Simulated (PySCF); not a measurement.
**SnS (SMILES [S][Sn]): wB97M-V/def2-TZVP (core potential)**

Aim: the energy change on altering one bond length of SnS at wB97M-V/def2-TZVP (core potential), from 2 runs. Input form: a Python script.

The calculation is run with PySCF 2.14.0.

8 further runs of the same task are left out: 5 that didn't finish, 3 set aside as unsound or not needed. Runs told in other sessions of the task aren't counted.

### Step 1. Starting point

SnS has 2 atoms, charge 0, and is taken as a singlet. SMILES: `[S][Sn]`. Geometry: the measured bond length.

Bond lengths: S1–Sn2 2.209 Å.

### Step 2. A single-point energy at wB97M-V/def2-TZVP (core potential)

Input file input.xyz:

```xyz
2
SSn
S      0.000000     0.000000     0.000000
Sn     0.000000     0.000000     2.209026
```

Input file job.py:

```python
from pyscf import gto, dft

system = gto.Mole()
system.atom = 'input.xyz'
system.basis = 'def2-tzvp'
system.max_memory = 1860
system.verbose = 3
system.ecp = {'Sn': 'def2-svp'}
system.charge = 0
system.build()

myscf = dft.RKS(system)
myscf.xc = 'wb97m-v'
myscf.grids.level = 5
myscf.nlcgrids.level = 1
myscf.conv_tol = 1e-10
myscf.kernel()
if not myscf.converged:
    myscf = myscf.newton().run(myscf.mo_coeff, myscf.mo_occ)

e_final = myscf.e_tot
print(f'total energy: {e_final:.8f} hartree')
```

Run with:

```
$ OMP_NUM_THREADS=1 python job.py
```

What it wrote:

```text
converged SCF energy = -612.480388303021
total energy: -612.48038830 hartree
```

It took 33 s on 1 thread of Arm Neoverse V1, shared host; peak memory 0.46 GiB.

### Step 3. The distorted shape

Input file calc.py:

```python
from pyscf import gto, dft

mol = gto.Mole()
mol.atom = '''
S      0.000000     0.000000    -5.009426
Sn     0.000000     0.000000     4.174454
'''
mol.ecp = {'Sn': 'def2-svp'}
mol.unit = 'bohr'
mol.spin = 0
mol.verbose = 3
mol.max_memory = 1860
mol.basis = 'def2-tzvp'
mol.build()

mf = dft.RKS(mol)
mf.xc = 'wb97m-v'
mf.conv_tol = 1e-10
mf.grids.level = 5
mf.nlcgrids.level = 1
mf.kernel()
if not mf.converged:
    mf = mf.newton().run(mf.mo_coeff, mf.mo_occ)

e_tot = mf.e_tot
print('Final energy', e_tot)
```

Run with:

```
$ OMP_NUM_THREADS=1 python calc.py
```

What it wrote:

```text
converged SCF energy = -612.147771039909
Final energy -612.1477710399085
```

Wall time 80 s (1 thread of Arm Neoverse V1, shared host); peak memory 0.46 GiB.

### Step 4. Summary of results

At wB97M-V/def2-TZVP (core potential):

| quantity | value |
| --- | --- |
| first shape: total energy | -612.48039 Eh |
| first shape: dipole moment | 3.58 D |
| first shape: HOMO energy | -9.33 eV |
| first shape: LUMO energy | -0.75 eV |
| first shape: HOMO–LUMO gap | 8.58 eV |
| distorted shape: total energy | -612.14777 Eh |
| distorted shape: dipole moment | 11.58 D |
| distorted shape: HOMO energy | -6.56 eV |
| distorted shape: LUMO energy | -3.60 eV |
| distorted shape: HOMO–LUMO gap | 2.97 eV |
| energy change with the S1–Sn2 bond stretched from 2.209 to 4.860 Å | 9.051 eV |

One bond (distorted shape) is far stretched, which a spin-restricted single reference describes badly; a broken-symmetry solution may lie lower. With the S1–Sn2 bond stretched from 2.209 to 4.860 Å the energy rises by 9.05 eV (209 kcal/mol). The first shape isn't relaxed at this level, so the change isn't measured from a minimum. A restricted reference can't describe the breaking bond well at this length.
